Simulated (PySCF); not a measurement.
**[SiCl3]+ (SMILES Cl[Si+](Cl)Cl) at BCCD(T)/STO-3G**

Aim: the energy change on altering one bond length of [SiCl3]+ at BCCD(T)/STO-3G, from 2 runs. Input form: a Python script.

Program for the calculation: PySCF 2.14.0.

8 further runs of the same task are left out: 1 that didn't finish, 7 set aside as unsound or not needed.

### Step 1. Starting point

[SiCl3]+: 4 atoms, total charge +1, spin state singlet. SMILES: `Cl[Si+](Cl)Cl`. The shape is that of a PBE0-D4/def2-TZVP optimisation.

Bond lengths: Cl1–Si2 1.947 Å, Si2–Cl3 1.947 Å, Si2–Cl4 1.947 Å. Angles: Cl1–Si2–Cl3 120.0°, Cl1–Si2–Cl4 120.0°, Cl3–Si2–Cl4 120.0°.

### Step 2. The energy at BCCD(T)/STO-3G

The input, input.py:

```python
# Cl[Si+](Cl)Cl
from pyscf import gto, cc
from pyscf.cc.bccd import bccd_kernel_

mol = gto.M(
    atom='''
Cl  -1.556000  -0.622300   0.990900
Si   0.000000  -0.000100  -0.000100
Cl   1.772000  -0.669600   0.449500
Cl  -0.216000   1.292000  -1.440300
''',
    verbose=3,
    basis='sto-3g',
    max_memory=1860,
    charge=1,
)

myscf = mol.RHF()
myscf.conv_tol = 1e-10
myscf.kernel()
if not myscf.converged:
    myscf = myscf.newton().run(myscf.mo_coeff, myscf.mo_occ)

mycc = cc.CCSD(myscf, frozen=20).run()
mycc = bccd_kernel_(mycc, diis=True)
e_t = mycc.ccsd_t()
e_final = mycc.e_tot + e_t
print('Final energy', e_final)
```

On the command line:

```console
OMP_NUM_THREADS=1 python input.py
```

The program printed:

```text
converged SCF energy = -1649.18468491683
E(CCSD) = -1649.258723031971  E_corr = -0.07403811514574185
BCCD loop starts.

******** <class 'pyscf.cc.ccsd.CCSD'> ********
CC2 = 0
CCSD nocc = 12, nmo = 16
frozen orbitals 20
max_cycle = 50
direct = 0
conv_tol = 1e-07
conv_tol_normt = 1e-05
diis_space = 6
diis_start_cycle = 0
diis_start_energy_diff = 1e+09
Init E_corr(CCSD) = -0.0726194895188231
cycle = 1  E_corr(CCSD) = -0.0820113744864203  dE = -0.00939188497  norm(t1,t2) = 0.064381
cycle = 2  E_corr(CCSD) = -0.0784134479915666  dE = 0.00359792649  norm(t1,t2) = 0.0137502
cycle = 3  E_corr(CCSD) = -0.0788512025132689  dE = -0.000437754522  norm(t1,t2) = 0.00682338
cycle = 4  E_corr(CCSD) = -0.0785606141046508  dE = 0.000290588409  norm(t1,t2) = 0.00295139
cycle = 5  E_corr(CCSD) = -0.078570673646112  dE = -1.00595415e-05  norm(t1,t2) = 0.000466219
cycle = 6  E_corr(CCSD) = -0.0785747637651483  dE = -4.09011904e-06  norm(t1,t2) = 0.000109209
cycle = 7  E_corr(CCSD) = -0.0785754878267997  dE = -7.24061651e-07  norm(t1,t2) = 3.00195e-05
cycle = 8  E_corr(CCSD) = -0.0785752568295227  dE = 2.30997277e-07  norm(t1,t2) = 5.66144e-06
cycle = 9  E_corr(CCSD) = -0.0785751714686742  dE = 8.53608484e-08  norm(t1,t2) = 1.89017e-06
CCSD converged
E(CCSD) = -1649.257541842064  E_corr = -0.07857517146867421
BCC iter:    0  E:   -1649.257541842064  dE:    1.181e-03  |t1|:    1.047e-02

******** <class 'pyscf.cc.ccsd.CCSD'> ********
CC2 = 0
CCSD nocc = 12, nmo = 16
frozen orbitals 20
max_cycle = 50
direct = 0
conv_tol = 1e-07
conv_tol_normt = 1e-05
diis_space = 6
diis_start_cycle = 0
diis_start_energy_diff = 1e+09
Init E_corr(CCSD) = -0.0778094001439654
cycle = 1  E_corr(CCSD) = -0.0767304564955341  dE = 0.00107894365  norm(t1,t2) = 0.0105136
cycle = 2  E_corr(CCSD) = -0.0772300222897512  dE = -0.000499565794  norm(t1,t2) = 0.00156885
cycle = 3  E_corr(CCSD) = -0.0771903451446504  dE = 3.96771451e-05  norm(t1,t2) = 0.000588819
cycle = 4  E_corr(CCSD) = -0.0772220843215949  dE = -3.17391769e-05  norm(t1,t2) = 0.000157095
cycle = 5  E_corr(CCSD) = -0.0772242206552845  dE = -2.13633369e-06  norm(t1,t2) = 4.14028e-05
cycle = 6  E_corr(CCSD) = -0.077224384440169  dE = -1.63784885e-07  norm(t1,t2) = 1.24844e-05
cycle = 7  E_corr(CCSD) = -0.0772241599064981  dE = 2.24533671e-07  norm(t1,t2) = 3.01633e-06
cycle = 8  E_corr(CCSD) = -0.0772241525724842  dE = 7.33401388e-09  norm(t1,t2) = 6.11993e-07
CCSD converged
E(CCSD) = -1649.257717599301  E_corr = -0.07722415257248419
BCC iter:    1  E:   -1649.257717599301  dE:   -1.758e-04  |t1|:    8.307e-04

******** <class 'pyscf.cc.ccsd.CCSD'> ********
CC2 = 0
CCSD nocc = 12, nmo = 16
frozen orbitals 20
max_cycle = 50
direct = 0
conv_tol = 1e-07
conv_tol_normt = 1e-05
diis_space = 6
diis_start_cycle = 0
diis_start_energy_diff = 1e+09
Init E_corr(CCSD) = -0.0772681662661897
cycle = 1  E_corr(CCSD) = -0.0773557690751676  dE = -8.7602809e-05  norm(t1,t2) = 0.000766885
cycle = 2  E_corr(CCSD) = -0.0773167119166958  dE = 3.90571585e-05  norm(t1,t2) = 0.000123845
cycle = 3  E_corr(CCSD) = -0.077320119209605  dE = -3.40729291e-06  norm(t1,t2) = 5.32241e-05
cycle = 4  E_corr(CCSD) = -0.0773174661517769  dE = 2.65305783e-06  norm(t1,t2) = 1.85216e-05
cycle = 5  E_corr(CCSD) = -0.0773174136944351  dE = 5.24573418e-08  norm(t1,t2) = 4.77571e-06
CCSD converged
E(CCSD) = -1649.257703959638  E_corr = -0.07731741369443509
BCC iter:    2  E:   -1649.257703959638  dE:    1.364e-05  |t1|:    1.953e-06
CCSD(T) correction = -0.00535426994427159
Final energy -1649.263058229581
```

Wall time 1.3 s (1 thread of Arm Neoverse V1, shared host); peak memory 0.12 GiB.

### Step 3. The distorted shape, same level

The input, input.py:

```python
from pyscf import gto, cc
from pyscf.cc.bccd import bccd_kernel_

mol = gto.Mole()
mol.atom = '''
Cl    -1.448003    -1.268333     1.710982
Si     0.107997    -0.646133     0.719982
Cl     1.879997    -1.315633     1.169582
Cl    -0.216000     1.292000    -1.440300
'''
mol.basis = 'sto-3g'
mol.spin = 0
mol.charge = 1
mol.max_memory = 1860
mol.verbose = 3
mol.build()

calc0 = mol.RHF()
calc0.conv_tol = 1e-10
calc0.kernel()
if not calc0.converged:
    calc0 = calc0.newton().run(calc0.mo_coeff, calc0.mo_occ)

mycc = cc.CCSD(calc0, frozen=20).run()
mycc = bccd_kernel_(mycc, diis=True)
e_t = mycc.ccsd_t()
e_final = mycc.e_tot + e_t
print('E(%s) = %.9f' % ('BCCD(T)', e_final))
```

On the command line:

```console
OMP_NUM_THREADS=1 python input.py
```

The program printed:

```text
converged SCF energy = -1649.04883849236
E(CCSD) = -1649.170630488511  E_corr = -0.1217919961513345
BCCD loop starts.

[... 25 lines left out ...]
CCSD converged
[... 25 lines left out ...]
CCSD converged
[... 23 lines left out ...]
CCSD converged
[... 3 lines left out ...]
******** <class 'pyscf.cc.ccsd.CCSD'> ********
CC2 = 0
CCSD nocc = 12, nmo = 16
frozen orbitals 20
max_cycle = 50
direct = 0
conv_tol = 1e-07
conv_tol_normt = 1e-05
diis_space = 6
diis_start_cycle = 0
diis_start_energy_diff = 1e+09
Init E_corr(CCSD) = -0.125480013498736
cycle = 1  E_corr(CCSD) = -0.125500102873354  dE = -2.00893746e-05  norm(t1,t2) = 0.000485857
cycle = 2  E_corr(CCSD) = -0.125488163674852  dE = 1.19391985e-05  norm(t1,t2) = 8.68881e-05
cycle = 3  E_corr(CCSD) = -0.125489654974714  dE = -1.49129986e-06  norm(t1,t2) = 3.63653e-05
cycle = 4  E_corr(CCSD) = -0.125490097085443  dE = -4.42110729e-07  norm(t1,t2) = 8.41295e-06
cycle = 5  E_corr(CCSD) = -0.125490022916393  dE = 7.41690503e-08  norm(t1,t2) = 3.45849e-06
CCSD converged
E(CCSD) = -1649.169431476023  E_corr = -0.1254900229163927
BCC iter:    3  E:   -1649.169431476023  dE:    3.742e-06  |t1|:    5.678e-06
CCSD(T) correction = -0.00865324806289595
E(BCCD(T)) = -1649.178084724
```

It took 1.4 s on 1 thread of Arm Neoverse V1, shared host; peak memory 0.12 GiB.

### Step 4. Results

At BCCD(T)/STO-3G, 20 core orbitals frozen:

| quantity | value |
| --- | --- |
| first shape: total energy | -1649.26306 Eh |
| first shape: correlation energy (20 core orbitals frozen) | -78.4 mEh |
| first shape: (T) correction | -5.35 mEh |
| distorted shape: total energy | -1649.17808 Eh |
| distorted shape: correlation energy (20 core orbitals frozen) | -129.2 mEh |
| distorted shape: (T) correction | -8.65 mEh |
| energy change with the Si2–Cl4 bond stretched from 1.947 to 2.920 Å | 2.312 eV |

In words: With the Si2–Cl4 bond stretched from 1.947 to 2.920 Å the energy rises by 2.31 eV (223 kJ/mol). The first shape isn't relaxed at this level, so the change isn't measured from a minimum. The minimal basis adds a large error of its own. The triples (first shape) make up 6.8 % of the correlation energy. The triples (distorted shape) make up 6.7 % of the correlation energy.
